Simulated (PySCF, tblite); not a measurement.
# C3H6FO4S−, an ion with solvent molecules: infrared bands, interaction energy, NMR shifts and core binding energies, part 3 of 4

tblite 0.8.0 and PySCF 2.14.0. Atoms count from 0, parts from 1. Earlier steps stand in the parts before.

## Step 7: Counterpoise and decomposition: TPSSh-D3(BJ)/def2-SVP

The job: settings as JSON, then the geometry in Å.

```
{"job": {"kind": "inter", "xc": "TPSSh", "basis": "def2-SVP", "disp": "d3bj", "grid": 1}, "charge": -1, "multiplicity": 1, "parts": [{"atoms": "0-4", "charge": -1, "multiplicity": 1}, {"atoms": "5-14", "charge": 0, "multiplicity": 1}]}
O      1.761714     0.283581     0.303778
S      0.342537     0.033462     0.262007
O     -0.278491    -0.251898     1.534883
O     -0.140271    -0.739190    -0.853563
F     -0.274449     1.570064    -0.081524
C      1.394321    -2.227546     3.169772
C      1.542637    -3.287059     2.116490
C      1.599939    -2.748942     0.721849
O      1.600294    -4.471703     2.377685
H      0.680298    -1.478530     2.824323
H      2.350931    -1.724050     3.299051
H      1.087456    -2.661729     4.118823
H      0.598201    -2.432363     0.426991
H      1.955642    -3.502647     0.021878
H      2.204195    -1.846835     0.666957
```

Method: TPSSh-D3(BJ)/def2-SVP interaction energy, counterpoise and uncorrected, gas phase.

The program printed:

```text
part 1, own basis, geometry of the cluster
final grid: 27160 points
cycle   1  E = -722.9899510061  dE =  1.474e+00  |g| = 1.426e+00  |ddm| = 3.023e+00
cycle   2  E = -722.3255521902  dE =  6.644e-01  |g| = 2.369e+00  |ddm| = 2.827e+00
cycle   3  E = -723.3380192338  dE = -1.012e+00  |g| = 2.305e-01  |ddm| = 1.993e+00
cycle   4  E = -723.3462167322  dE = -8.197e-03  |g| = 1.038e-01  |ddm| = 2.603e-01
cycle   5  E = -723.3477987929  dE = -1.582e-03  |g| = 3.338e-02  |ddm| = 9.079e-02
cycle   6  E = -723.3480090309  dE = -2.102e-04  |g| = 2.743e-03  |ddm| = 2.857e-02
cycle   7  E = -723.3480092292  dE = -1.983e-07  |g| = 2.582e-03  |ddm| = 3.923e-03
cycle   8  E = -723.3480105211  dE = -1.292e-06  |g| = 1.410e-04  |ddm| = 2.152e-03
cycle   9  E = -723.3480105247  dE = -3.589e-09  |g| = 1.815e-05  |ddm| = 1.183e-04
cycle  10  E = -723.3480105247  dE = -6.480e-11  |g| = 3.479e-06  |ddm| = 1.999e-05
converged SCF energy = -723.3480105247

part 2, own basis, geometry of the cluster
final grid: 35552 points
cycle   1  E = -192.8771440967  dE =  3.457e-01  |g| = 8.253e-01  |ddm| = 3.121e+00
cycle   2  E = -192.2690954550  dE =  6.080e-01  |g| = 1.862e+00  |ddm| = 5.149e+00
cycle   3  E = -193.0090148201  dE = -7.399e-01  |g| = 2.190e-01  |ddm| = 4.429e+00
cycle   4  E = -193.0204273521  dE = -1.141e-02  |g| = 6.400e-02  |ddm| = 2.604e-01
cycle   5  E = -193.0214393659  dE = -1.012e-03  |g| = 7.234e-03  |ddm| = 5.850e-02
cycle   6  E = -193.0214501710  dE = -1.081e-05  |g| = 2.421e-03  |ddm| = 7.077e-03
cycle   7  E = -193.0214515657  dE = -1.395e-06  |g| = 4.816e-04  |ddm| = 4.499e-03
cycle   8  E = -193.0214516137  dE = -4.803e-08  |g| = 6.862e-05  |ddm| = 5.496e-04
cycle   9  E = -193.0214516149  dE = -1.254e-09  |g| = 9.459e-06  |ddm| = 1.439e-04
cycle  10  E = -193.0214516150  dE = -2.041e-11  |g| = 4.057e-06  |ddm| = 1.535e-05
converged SCF energy = -193.0214516150

part 1, own basis, relaxed alone
final grid: 27160 points
cycle   1  E = -722.9893060849  dE =  1.448e+00  |g| = 1.426e+00  |ddm| = 3.015e+00
cycle   2  E = -722.3150120141  dE =  6.743e-01  |g| = 2.381e+00  |ddm| = 2.833e+00
cycle   3  E = -723.3384387726  dE = -1.023e+00  |g| = 2.281e-01  |ddm| = 1.996e+00
cycle   4  E = -723.3463725894  dE = -7.934e-03  |g| = 1.069e-01  |ddm| = 2.626e-01
cycle   5  E = -723.3480643547  dE = -1.692e-03  |g| = 3.431e-02  |ddm| = 9.424e-02
cycle   6  E = -723.3482879084  dE = -2.236e-04  |g| = 2.076e-03  |ddm| = 2.929e-02
cycle   7  E = -723.3482887704  dE = -8.621e-07  |g| = 1.746e-04  |ddm| = 1.973e-03
cycle   8  E = -723.3482887751  dE = -4.673e-09  |g| = 6.567e-05  |ddm| = 1.706e-04
cycle   9  E = -723.3482887755  dE = -3.674e-10  |g| = 4.973e-05  |ddm| = 8.924e-05
cycle  10  E = -723.3482887760  dE = -4.773e-10  |g| = 4.566e-06  |ddm| = 4.250e-05
converged SCF energy = -723.3482887760

part 2, own basis, relaxed alone
final grid: 35552 points
cycle   1  E = -192.8800643056  dE =  3.446e-01  |g| = 8.206e-01  |ddm| = 3.122e+00
cycle   2  E = -192.3095828106  dE =  5.705e-01  |g| = 1.822e+00  |ddm| = 4.956e+00
cycle   3  E = -193.0099665873  dE = -7.004e-01  |g| = 2.149e-01  |ddm| = 4.231e+00
cycle   4  E = -193.0209991683  dE = -1.103e-02  |g| = 6.080e-02  |ddm| = 2.541e-01
cycle   5  E = -193.0219108339  dE = -9.117e-04  |g| = 7.197e-03  |ddm| = 5.526e-02
cycle   6  E = -193.0219212625  dE = -1.043e-05  |g| = 2.630e-03  |ddm| = 7.151e-03
cycle   7  E = -193.0219229477  dE = -1.685e-06  |g| = 4.271e-04  |ddm| = 4.970e-03
cycle   8  E = -193.0219229852  dE = -3.748e-08  |g| = 5.201e-05  |ddm| = 5.312e-04
cycle   9  E = -193.0219229859  dE = -7.119e-10  |g| = 7.563e-06  |ddm| = 1.134e-04
converged SCF energy = -193.0219229859

cluster
final grid: 62712 points
cycle   1  E = -916.3823852933  dE = -1.996e-02  |g| = 1.154e-01  |ddm| = 1.280e+00
cycle   2  E = -916.3733971185  dE =  8.988e-03  |g| = 2.441e-01  |ddm| = 4.783e-01
cycle   3  E = -916.3853882444  dE = -1.199e-02  |g| = 3.270e-02  |ddm| = 2.892e-01
cycle   4  E = -916.3856104583  dE = -2.222e-04  |g| = 6.142e-03  |ddm| = 3.622e-02
cycle   5  E = -916.3856175204  dE = -7.062e-06  |g| = 2.360e-03  |ddm| = 7.052e-03
cycle   6  E = -916.3856184635  dE = -9.432e-07  |g| = 7.157e-04  |ddm| = 2.481e-03
cycle   7  E = -916.3856185529  dE = -8.939e-08  |g| = 2.731e-04  |ddm| = 8.919e-04
cycle   8  E = -916.3856185659  dE = -1.298e-08  |g| = 8.086e-05  |ddm| = 2.813e-04
cycle   9  E = -916.3856185672  dE = -1.301e-09  |g| = 2.422e-05  |ddm| = 1.024e-04
cycle  10  E = -916.3856185673  dE = -9.368e-11  |g| = 9.951e-06  |ddm| = 2.681e-05
converged SCF energy = -916.3856185673

part 1 in the basis of the cluster
final grid: 62712 points
cycle   1  E = -723.3590548115  dE = -1.104e-02  |g| = 2.753e-02  |ddm| = 8.534e-01
cycle   2  E = -723.3590530482  dE =  1.763e-06  |g| = 3.022e-02  |ddm| = 5.213e-02
cycle   3  E = -723.3592021331  dE = -1.491e-04  |g| = 9.065e-03  |ddm| = 2.845e-02
cycle   4  E = -723.3592174208  dE = -1.529e-05  |g| = 2.087e-03  |ddm| = 9.184e-03
cycle   5  E = -723.3592178945  dE = -4.737e-07  |g| = 1.290e-03  |ddm| = 2.438e-03
cycle   6  E = -723.3592182121  dE = -3.177e-07  |g| = 1.769e-04  |ddm| = 1.186e-03
cycle   7  E = -723.3592182165  dE = -4.330e-09  |g| = 8.430e-05  |ddm| = 1.856e-04
cycle   8  E = -723.3592182177  dE = -1.256e-09  |g| = 7.368e-06  |ddm| = 7.005e-05
cycle   9  E = -723.3592182177  dE = -1.614e-11  |g| = 1.559e-06  |ddm| = 7.503e-06
converged SCF energy = -723.3592182177

part 2 in the basis of the cluster
final grid: 62712 points
cycle   1  E = -193.0219524868  dE = -5.208e-04  |g| = 1.614e-03  |ddm| = 1.683e-01
cycle   2  E = -193.0219534145  dE = -9.277e-07  |g| = 9.969e-04  |ddm| = 7.115e-03
cycle   3  E = -193.0219535394  dE = -1.249e-07  |g| = 8.108e-04  |ddm| = 2.750e-03
cycle   4  E = -193.0219536503  dE = -1.108e-07  |g| = 3.292e-04  |ddm| = 1.164e-03
cycle   5  E = -193.0219536729  dE = -2.267e-08  |g| = 4.918e-05  |ddm| = 2.982e-04
cycle   6  E = -193.0219536736  dE = -6.183e-10  |g| = 4.197e-06  |ddm| = 5.599e-05
converged SCF energy = -193.0219536736

Interaction energy (kcal/mol)
  counterpoise       -6.520
  uncorrected       -13.879
  dispersion part    -3.729
  deformation         0.457
  binding            -6.063

Decomposition of the uncorrected value (kcal/mol)
  electrostatic     -15.824
  Pauli              20.231
  orbital           -14.556
  dispersion         -3.729

Charge of each part in the cluster: -0.951 -0.049
```

Wall time 48 s (1 thread of Arm Neoverse N1, shared host); peak memory 0.66 GiB.

Counterpoise interaction energy: -6.52 kcal/mol.

## Step 8: Counterpoise and decomposition: minimum 2 of the search, PBE0-D3(BJ)/def2-SVPD

The job: settings as JSON, then the geometry in Å.

```
{"job": {"kind": "inter", "xc": "PBE0", "basis": "def2-SVPD", "disp": "d3bj"}, "charge": -1, "multiplicity": 1, "parts": [{"atoms": "0-4", "charge": -1, "multiplicity": 1}, {"atoms": "5-14", "charge": 0, "multiplicity": 1}]}
O      1.337433    -1.009782     0.071393
S      0.057924    -0.406281     0.364456
O     -0.639356    -0.964176     1.500039
O     -0.753260    -0.060471    -0.770846
F      0.527228     1.115163     0.959425
C      1.310697    -0.325523     3.766279
C      2.625753    -1.021375     3.616249
C      3.360456    -0.686679     2.352331
O      3.060466    -1.799611     4.441665
H      0.616889    -0.716937     3.013410
H      1.409765     0.737421     3.563221
H      0.895263    -0.485692     4.758755
H      2.713062    -0.898489     1.495790
H      4.282285    -1.259286     2.276912
H      3.585557     0.377532     2.326203
```

Level: PBE0-D3(BJ)/def2-SVPD interaction energy, counterpoise and uncorrected, gas phase.

The program printed:

```text
part 1, own basis, geometry of the cluster
coarse grid: 5968 points
cycle   1  E = -722.5748045903  dE =  1.396e+00  |g| = 1.226e+00  |ddm| = 3.017e+00
cycle   2  E = -722.1799278952  dE =  3.949e-01  |g| = 1.926e+00  |ddm| = 2.566e+00
cycle   3  E = -722.8427838553  dE = -6.629e-01  |g| = 1.486e-01  |ddm| = 1.657e+00
cycle   4  E = -722.8460207883  dE = -3.237e-03  |g| = 6.714e-02  |ddm| = 1.494e-01
cycle   5  E = -722.8467146688  dE = -6.939e-04  |g| = 1.543e-02  |ddm| = 4.783e-02
cycle   6  E = -722.8467647738  dE = -5.011e-05  |g| = 1.748e-03  |ddm| = 1.447e-02
cycle   7  E = -722.8467649084  dE = -1.345e-07  |g| = 1.549e-03  |ddm| = 2.263e-03
final grid: 56976 points
cycle   8  E = -722.9405940349  dE = -1.230e-05  |g| = 7.469e-03  |ddm| = 2.831e-02
cycle   9  E = -722.9405815264  dE =  1.251e-05  |g| = 1.119e-02  |ddm| = 1.353e-02
cycle  10  E = -722.9406041139  dE = -2.259e-05  |g| = 1.762e-03  |ddm| = 8.750e-03
cycle  11  E = -722.9406046929  dE = -5.790e-07  |g| = 2.533e-04  |ddm| = 1.472e-03
cycle  12  E = -722.9406047014  dE = -8.441e-09  |g| = 1.323e-04  |ddm| = 3.085e-04
cycle  13  E = -722.9406047046  dE = -3.251e-09  |g| = 2.677e-05  |ddm| = 1.103e-04
cycle  14  E = -722.9406047047  dE = -1.007e-10  |g| = 1.156e-05  |ddm| = 2.557e-05
converged SCF energy = -722.9406047047

part 2, own basis, geometry of the cluster
coarse grid: 8064 points
cycle   1  E = -192.6446627679  dE =  3.885e-01  |g| = 7.483e-01  |ddm| = 3.759e+00
cycle   2  E = -192.2719772299  dE =  3.727e-01  |g| = 1.559e+00  |ddm| = 2.116e+00
cycle   3  E = -192.7599453869  dE = -4.880e-01  |g| = 1.473e-01  |ddm| = 1.547e+00
cycle   4  E = -192.7649066014  dE = -4.961e-03  |g| = 4.473e-02  |ddm| = 2.074e-01
cycle   5  E = -192.7653791474  dE = -4.725e-04  |g| = 4.627e-03  |ddm| = 5.307e-02
cycle   6  E = -192.7653829481  dE = -3.801e-06  |g| = 1.377e-03  |ddm| = 6.678e-03
final grid: 77064 points
cycle   7  E = -192.7989063291  dE = -7.031e-06  |g| = 1.200e-02  |ddm| = 7.164e-02
cycle   8  E = -192.7988238961  dE =  8.243e-05  |g| = 2.377e-02  |ddm| = 2.974e-02
cycle   9  E = -192.7989350006  dE = -1.111e-04  |g| = 1.737e-03  |ddm| = 1.955e-02
cycle  10  E = -192.7989356750  dE = -6.744e-07  |g| = 1.032e-04  |ddm| = 1.855e-03
cycle  11  E = -192.7989356777  dE = -2.726e-09  |g| = 2.905e-05  |ddm| = 3.128e-04
cycle  12  E = -192.7989356780  dE = -2.341e-10  |g| = 6.762e-06  |ddm| = 7.282e-05
converged SCF energy = -192.7989356780

part 1, own basis, relaxed alone: E = -722.9408048898 (as before)

part 2, own basis, relaxed alone: E = -192.7989359997 (as before)

cluster
final grid: 134040 points
cycle   1  E = -915.7515106339  dE = -1.405e-02  |g| = 9.616e-02  |ddm| = 2.321e+00
cycle   2  E = -915.7479803850  dE =  3.530e-03  |g| = 1.698e-01  |ddm| = 4.101e-01
cycle   3  E = -915.7536968745  dE = -5.716e-03  |g| = 2.372e-02  |ddm| = 1.867e-01
cycle   4  E = -915.7538122468  dE = -1.154e-04  |g| = 4.336e-03  |ddm| = 4.276e-02
cycle   5  E = -915.7538151135  dE = -2.867e-06  |g| = 2.182e-03  |ddm| = 6.468e-03
cycle   6  E = -915.7538159420  dE = -8.285e-07  |g| = 6.151e-04  |ddm| = 2.729e-03
cycle   7  E = -915.7538160066  dE = -6.458e-08  |g| = 2.175e-04  |ddm| = 9.575e-04
cycle   8  E = -915.7538160149  dE = -8.297e-09  |g| = 4.732e-05  |ddm| = 2.577e-04
cycle   9  E = -915.7538160153  dE = -4.047e-10  |g| = 1.537e-05  |ddm| = 7.096e-05
converged SCF energy = -915.7538160153

part 1 in the basis of the cluster
final grid: 134040 points
cycle   1  E = -722.9423143668  dE = -1.711e-03  |g| = 2.528e-03  |ddm| = 1.445e+00
cycle   2  E = -722.9423161187  dE = -1.752e-06  |g| = 1.868e-03  |ddm| = 4.985e-02
cycle   3  E = -722.9423166277  dE = -5.090e-07  |g| = 9.482e-04  |ddm| = 3.473e-03
cycle   4  E = -722.9423167771  dE = -1.494e-07  |g| = 2.545e-04  |ddm| = 1.200e-03
cycle   5  E = -722.9423167884  dE = -1.127e-08  |g| = 8.776e-05  |ddm| = 2.853e-04
cycle   6  E = -722.9423167898  dE = -1.417e-09  |g| = 1.013e-05  |ddm| = 7.878e-05
cycle   7  E = -722.9423167898  dE = -1.683e-11  |g| = 3.146e-06  |ddm| = 1.501e-05
converged SCF energy = -722.9423167898

part 2 in the basis of the cluster
final grid: 134040 points
cycle   1  E = -192.7996921343  dE = -7.547e-04  |g| = 1.665e-03  |ddm| = 1.580e+00
cycle   2  E = -192.7996930646  dE = -9.303e-07  |g| = 9.591e-04  |ddm| = 6.427e-02
cycle   3  E = -192.7996930112  dE =  5.333e-08  |g| = 1.120e-03  |ddm| = 3.460e-03
cycle   4  E = -192.7996932538  dE = -2.426e-07  |g| = 1.120e-04  |ddm| = 1.200e-03
cycle   5  E = -192.7996932567  dE = -2.852e-09  |g| = 1.026e-05  |ddm| = 1.703e-04
cycle   6  E = -192.7996932567  dE = -2.581e-11  |g| = 3.073e-06  |ddm| = 3.445e-05
converged SCF energy = -192.7996932567

Interaction energy (kcal/mol)
  counterpoise       -9.852
  uncorrected       -11.402
  dispersion part    -2.444
  deformation         0.118
  binding            -9.734

Decomposition of the uncorrected value (kcal/mol)
  electrostatic     -18.838
  Pauli              20.146
  orbital           -10.266
  dispersion         -2.444

Charge of each part in the cluster: -0.941 -0.059
```

Run time: 91 s. Hardware: 1 thread of Arm Neoverse N1, shared host; peak memory 0.7 GiB.

In short: -9.85 kcal/mol with counterpoise, basis-set superposition error 1.55.

(Continued in part 4 of 4.)
